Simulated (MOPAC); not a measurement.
# C2H8GaN (SMILES [CH3][Ga]([CH3])[NH2]) at PM7

What is the adiabatic ionisation energy of C2H8GaN at PM7? 

The results are computed with MOPAC 23.2.5.

6 further runs of the same task are left out: 1 that didn't finish, 5 set aside as unsound or not needed.

**1. The molecule**

The species is C2H8GaN (12 atoms), meant as a singlet with charge 0. As SMILES, `[CH3][Ga]([CH3])[NH2]`. All atoms were displaced at random from a relaxed shape. The run starts from this shape.

Bond lengths: C1–Ga2 1.981 Å, Ga2–C3 1.984 Å, Ga2–N4 1.836 Å, C1–H5 1.081 Å, C1–H6 1.090 Å, C1–H7 1.066 Å, C3–H8 1.096 Å, C3–H9 1.094 Å, C3–H10 1.075 Å, N4–H11 1.005 Å, N4–H12 1.016 Å. Some angles: C1–Ga2–C3 126.2°, C1–Ga2–N4 117.0°, C3–Ga2–N4 116.7°, Ga2–C1–H5 110.6°, Ga2–C1–H6 109.9°, Ga2–C1–H7 109.2°, Ga2–C3–H8 109.3°, Ga2–C3–H9 111.4°, Ga2–C3–H10 110.4°, Ga2–N4–H11 124.9°.

**2. A structure relaxation at PM7**

The input, mol.mop:

```
PM7 GNORM=0.02 DISP CYCLES=300 BONDS PRECISE AUX(PRECISION=6) T=10M THREADS=1
job C2H8GaN

C     -0.499888     1.820146    -0.390247
Ga    -0.072508    -0.085846    -0.062742
C      1.459560    -0.780162     0.989839
N     -1.193535    -1.332305    -0.810861
H     -1.391880     1.910782    -0.994054
H     -0.672694     2.329633     0.557509
H      0.322914     2.284088    -0.884214
H      1.402411    -0.389166     2.012315
H      1.447679    -1.872560     1.038423
H      2.388786    -0.453406     0.560118
H     -2.025571    -1.118021    -1.332170
H     -1.090132    -2.334180    -0.675103
```

Command:

```
mopac mol.mop
```

mol.out:

```text
MOPAC v23.2.5
PM7 CALCULATION RESULTS
[...]
 *  GNORM      - EXIT WHEN GRADIENT NORM DROPS BELOW 0.020
[...]
           Empirical Formula: C2 H8 N Ga  =    12 atoms
      MOLECULAR POINT GROUP   :   C2v
[...]
 CYCLE:     1 TIME:   0.008 TIME LEFT: 10.00M  GRAD.:    38.548 HEAT: -9.449151
[...]
 CYCLE:    40 TIME:   0.000 TIME LEFT: 10.00M  GRAD.:     0.017 HEAT: -10.35986
[...]
     SCF FIELD WAS ACHIEVED
[...]
                              SUM =        -10.35986 KCAL/MOL = FINAL HEAT OF FORMATION
          TOTAL ENERGY            =       -599.95383 EV
          ELECTRONIC ENERGY       =      -1948.21927 EV
          CORE-CORE REPULSION     =       1348.26544 EV
          COSMO AREA              =        125.56 SQUARE ANGSTROMS
          COSMO VOLUME            =        109.47 CUBIC ANGSTROMS
          GRADIENT NORM           =          0.01684          =       0.00486 PER ATOM
          IONIZATION POTENTIAL    =          9.207870 EV
          HOMO LUMO ENERGIES (EV) =         -9.208  1.446
          NO. OF FILLED LEVELS    =         12
          MOLECULAR WEIGHT        =        115.8269         POINT GROUP:  C2v
[...]
              NET ATOMIC CHARGES AND DIPOLE CONTRIBUTIONS
  ATOM NO.   TYPE          CHARGE      No. of ELECS.   s-Pop       p-Pop
    1          C          -0.625000        4.6250     1.04815     3.57685
    2         Ga           0.650991        2.3490     1.07565     1.27336
    3          C          -0.625042        4.6250     1.04815     3.57689
    4          N          -0.889920        5.8899     1.56976     4.32016
    5          H           0.157775        0.8422     0.84222
    6          H           0.157196        0.8428     0.84280
    7          H           0.157180        0.8428     0.84282
    8          H           0.157192        0.8428     0.84281
    9          H           0.157771        0.8422     0.84223
   10          H           0.157174        0.8428     0.84283
   11          H           0.272340        0.7277     0.72766
   12          H           0.272341        0.7277     0.72766
 DIPOLE           X         Y         Z       TOTAL
 POINT-CHG.     0.674     0.745     0.441     1.097
 HYBRID        -0.588    -0.649    -0.383     0.956
 SUM            0.086     0.096     0.058     0.141
[...]
 * JOB ENDED NORMALLY *
[...]
```

Wall time 0.26 s (1 thread of AMD EPYC 7R43 (Zen 3), shared host).

Steps, from the record of the run:

```csv
step,energy from the first frame kept (eV),largest force (eV/Å)
0,0.0000,0.8155
2,-0.0232,0.4826
4,-0.0321,0.2506
6,-0.0338,0.2154
8,-0.0355,0.0904
10,-0.0363,0.0663
12,-0.0370,0.0469
14,-0.0378,0.0631
16,-0.0387,0.0467
18,-0.0391,0.0327
20,-0.0392,0.0287
22,-0.0393,0.0226
24,-0.0394,0.0099
26,-0.0395,0.0073
28,-0.0395,0.0052
30,-0.0395,0.0035
32,-0.0395,0.0023
34,-0.0395,0.0025
36,-0.0395,0.0010
38,-0.0395,0.0005
39,-0.0395,0.0004
```

After the run. Bond lengths: C1–Ga2 1.967 Å, Ga2–C3 1.967 Å, Ga2–N4 1.831 Å, C1–H5 1.089 Å, C1–H6 1.089 Å, C1–H7 1.089 Å, C3–H8 1.089 Å, C3–H9 1.089 Å, C3–H10 1.089 Å, N4–H11 0.986 Å, N4–H12 0.986 Å. Some angles: C1–Ga2–C3 129.2°, C1–Ga2–N4 115.4°, C3–Ga2–N4 115.4°, Ga2–C1–H5 110.5°, Ga2–C1–H6 110.4°, Ga2–C1–H7 110.4°, Ga2–C3–H8 110.4°, Ga2–C3–H9 110.5°, Ga2–C3–H10 110.4°, Ga2–N4–H11 123.9°.

**3. The doublet cation: a geometry optimisation at PM7**

The input, c2h8gan.mop:

```
PM7 CHARGE=1 DOUBLET GNORM=0.05 CYCLES=300 DISP THREADS=1 AUX(PRECISION=6)
C2H8GaN, PM7

C     -0.522604 +1     1.806084 +1    -0.406555 +1
Ga    -0.056687 +1    -0.071181 +1    -0.048510 +1
C      1.446457 +1    -0.804300 +1     0.987091 +1
N     -1.182805 +1    -1.313787 +1    -0.783588 +1
H     -1.416900 +1     1.866008 +1    -1.024875 +1
H     -0.711124 +1     2.334307 +1     0.526673 +1
H      0.292298 +1     2.306449 +1    -0.927133 +1
H      1.398120 +1    -0.461928 +1     2.019519 +1
H      1.418345 +1    -1.892815 +1     0.981817 +1
H      2.394462 +1    -0.480487 +1     0.560666 +1
H     -1.974753 +1    -1.085352 +1    -1.325479 +1
H     -1.066880 +1    -2.288161 +1    -0.682634 +1
```

Command:

```
mopac c2h8gan.mop
```

c2h8gan.out:

```text
MOPAC v23.2.5
PM7 CALCULATION RESULTS
[...]
 *  GNORM      - EXIT WHEN GRADIENT NORM DROPS BELOW 0.050
[...]
           Empirical Formula: C2 H8 N Ga  =    12 atoms
      MOLECULAR POINT GROUP   :   C2v
[...]
 CYCLE:     1 TIME:   0.008 TIME LEFT:  2.00D  GRAD.:   121.395 HEAT:  186.6782
[...]
 CYCLE:    45 TIME:   0.000 TIME LEFT:  2.00D  GRAD.:     0.039 HEAT:  177.0548
[...]
     SCF FIELD WAS ACHIEVED
[...]
                              SUM =        177.05479 KCAL/MOL = FINAL HEAT OF FORMATION
          TOTAL ENERGY            =       -591.82714 EV
          ELECTRONIC ENERGY       =      -1922.77799 EV
          CORE-CORE REPULSION     =       1330.95085 EV
          COSMO AREA              =        126.24 SQUARE ANGSTROMS
          COSMO VOLUME            =        110.65 CUBIC ANGSTROMS
          GRADIENT NORM           =          0.03863          =       0.01115 PER ATOM
          IONIZATION POTENTIAL    =         16.011673 EV
          ALPHA SOMO LUMO (EV)    =        -16.012 -4.122
          BETA  SOMO LUMO (EV)    =        -16.023 -7.062
          NO. OF ALPHA ELECTRONS  =         12
          NO. OF BETA  ELECTRONS  =         11
          MOLECULAR WEIGHT        =        115.8269         POINT GROUP:  C2v
[...]
              NET ATOMIC CHARGES AND DIPOLE CONTRIBUTIONS
  ATOM NO.   TYPE          CHARGE      No. of ELECS.   s-Pop       p-Pop
    1          C          -0.610554        4.6106     1.04836     3.56220
    2         Ga           0.748055        2.2519     1.16654     1.08540
    3          C          -0.610600        4.6106     1.04837     3.56223
    4          N          -0.271001        5.2710     1.64506     3.62594
    5          H           0.182486        0.8175     0.81751
    6          H           0.199479        0.8005     0.80052
    7          H           0.199416        0.8006     0.80058
    8          H           0.199109        0.8009     0.80089
    9          H           0.182510        0.8175     0.81749
   10          H           0.199741        0.8003     0.80026
   11          H           0.290667        0.7093     0.70933
   12          H           0.290693        0.7093     0.70931
 DIPOLE           X         Y         Z       TOTAL
 POINT-CHG.    -1.949    -2.147    -1.267     3.165
 HYBRID        -0.757    -0.836    -0.495     1.231
 SUM           -2.706    -2.983    -1.762     4.396
[...]
                    (S**2)  =    0.758616
[...]
 * JOB ENDED NORMALLY *
[...]
```

Wall time 0.26 s (1 thread of AMD EPYC 7R43 (Zen 3), shared host).

Steps, from the record of the run:

```csv
step,energy from the first frame kept (eV),largest force (eV/Å)
0,0.0000,4.2784
2,-0.0955,2.6886
4,-0.3173,0.9515
6,-0.3597,0.2659
8,-0.3732,0.2154
10,-0.3815,0.1858
12,-0.3862,0.1308
14,-0.3999,0.2909
16,-0.4120,0.1559
18,-0.4159,0.0451
20,-0.4168,0.0311
22,-0.4170,0.0158
24,-0.4171,0.0136
26,-0.4172,0.0111
28,-0.4173,0.0135
30,-0.4173,0.0080
32,-0.4173,0.0037
34,-0.4173,0.0020
36,-0.4173,0.0038
38,-0.4173,0.0016
40,-0.4173,0.0014
42,-0.4173,0.0012
44,-0.4173,0.0007
```

After the run. Bond lengths: C1–Ga2 1.943 Å, Ga2–C3 1.943 Å, Ga2–N4 2.034 Å, C1–H5 1.094 Å, C1–H6 1.100 Å, C1–H7 1.100 Å, C3–H8 1.100 Å, C3–H9 1.094 Å, C3–H10 1.100 Å, N4–H11 1.004 Å, N4–H12 1.004 Å. Some angles: C1–Ga2–C3 147.4°, C1–Ga2–N4 106.3°, C3–Ga2–N4 106.3°, Ga2–C1–H5 113.9°, Ga2–C1–H6 111.3°, Ga2–C1–H7 111.4°, Ga2–C3–H8 111.4°, Ga2–C3–H9 113.9°, Ga2–C3–H10 111.3°, Ga2–N4–H11 124.0°.

**4. Outcome**

Level: PM7.

| quantity | value |
| --- | --- |
| run 1, PM7: total energy at the end | -22.04790 Eh |
| run 1, PM7: dipole moment | 0.14 D |
| run 1, PM7: HOMO energy | -9.21 eV |
| run 1, PM7: LUMO energy | 1.45 eV |
| run 1, PM7: HOMO–LUMO gap | 10.65 eV |
| run 1, PM7: dispersion energy | -2.90 kJ/mol |
| run 1, PM7: heat of formation | -10.4 kcal/mol |
| doublet cation: total energy at the end | -21.74925 Eh |
| doublet cation: HOMO energy (over α and β) | -16.01 eV |
| doublet cation: LUMO energy (over α and β) | -7.06 eV |
| doublet cation: dispersion energy | -2.86 kJ/mol |
| doublet cation: heat of formation | 177.1 kcal/mol |
| doublet cation: ⟨S²⟩ | 0.759 |
| adiabatic ionisation energy (to the doublet cation, no zero-point term) | 8.127 eV |

What this shows: The adiabatic ionisation energy (to the doublet cation, no zero-point term) is 8.13 eV (187 kcal/mol). The optimisation (run 1, PM7) took 39 steps and changed the energy by -0.039 eV. The optimisation (doublet cation) took 44 steps and changed the energy by -0.417 eV.
